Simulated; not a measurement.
CH3FOSSe, SMILES OC(F)(S)[SeH], vertical energies of changing the electron count

Computed with an electronic-structure code, Python API.

`ch3fosse.xyz`
```text
8

O     0.23380    0.47180    1.11500
C    -0.19640   -0.00050   -0.14450
F    -1.58600    0.18000   -0.32480
S     0.76010    0.88510   -1.48250
Se    0.21280   -1.91050   -0.25780
H     1.15790    0.36200    1.19680
H     0.17350    2.12630   -1.11410
H    -0.66360   -2.17140    0.95620
```

At the Python prompt:
```pycon
>>> import dft
>>> def energy(molecule, charge=0, unpaired=0):
...     calc = (
...         molecule.calculation()
...         .basis(gaussian="def2-SVPD")  # atom-centred Gaussian functions
...         .functional("b3lyp", dispersion="d3bj")  # exchange and correlation
...     )
...     if charge:
...         calc = calc.charge(charge)
...     if unpaired:
...         calc = calc.spin("collinear", total=unpaired)
...     report = calc.run().report
...     if report["published_state_doubts"]:
...         print("  doubts:", report["published_state_doubts"])
...     return report["free_energy_ev"]
...
>>> mol = dft.Crystal.molecule_from_extxyz("ch3fosse.xyz")
>>> # total-energy differences at one geometry
>>> parent = energy(mol, 0, 0)

>>> cation = energy(mol, 1, 1)
>>> print(f"E(N)   = {parent:.5f} eV")
E(N)   = -82020.56842 eV
>>> print(f"E(N-1) = {cation:.5f} eV  (1 unpaired)")
E(N-1) = -82011.37998 eV  (1 unpaired)
>>> print(f"vertical ionisation energy {cation - parent:.3f} eV")
vertical ionisation energy 9.188 eV
>>> anion = energy(mol, -1, 1)
>>> print(f"E(N+1) = {anion:.5f} eV  (1 unpaired)")
E(N+1) = -82020.15236 eV  (1 unpaired)
>>> print(f"vertical electron affinity {parent - anion:.3f} eV" + ("" if anion < parent else " (unbound in this basis)"))
vertical electron affinity -0.416 eV (unbound in this basis)
>>> print(f"fundamental gap IP - EA = {cation + anion - 2 * parent:.3f} eV")
fundamental gap IP - EA = 9.604 eV
```

At this unrelaxed geometry removing an electron costs 9.19 eV and an added one is unbound in this basis (by 0.42 eV).

Notes:
- Total energies depend on the basis set; only differences at equal settings carry meaning.
- The geometry is a force-field or estimated start, not a minimum of this method, and the basis set is short of its limit. All parts are taken at fixed geometry, without zero-point energy. At an unrelaxed start these energies can be a whole eV from those at the minimum, and a small affinity can change sign.
- b3lyp holds the VWN-RPA fit, as in Gaussian; the form of ORCA and Turbomole is b3lyp5.
- A negative electron affinity means that the anion is unbound here; its size hangs on the basis and tends to about zero as the basis grows, and so does its part in any gap built on it.
- Run time: 85 s on 1 thread of Arm Neoverse V1 (shared host), peak memory 0.81 GiB.

(Lines on the test bed's own set-up are left out of the output.)
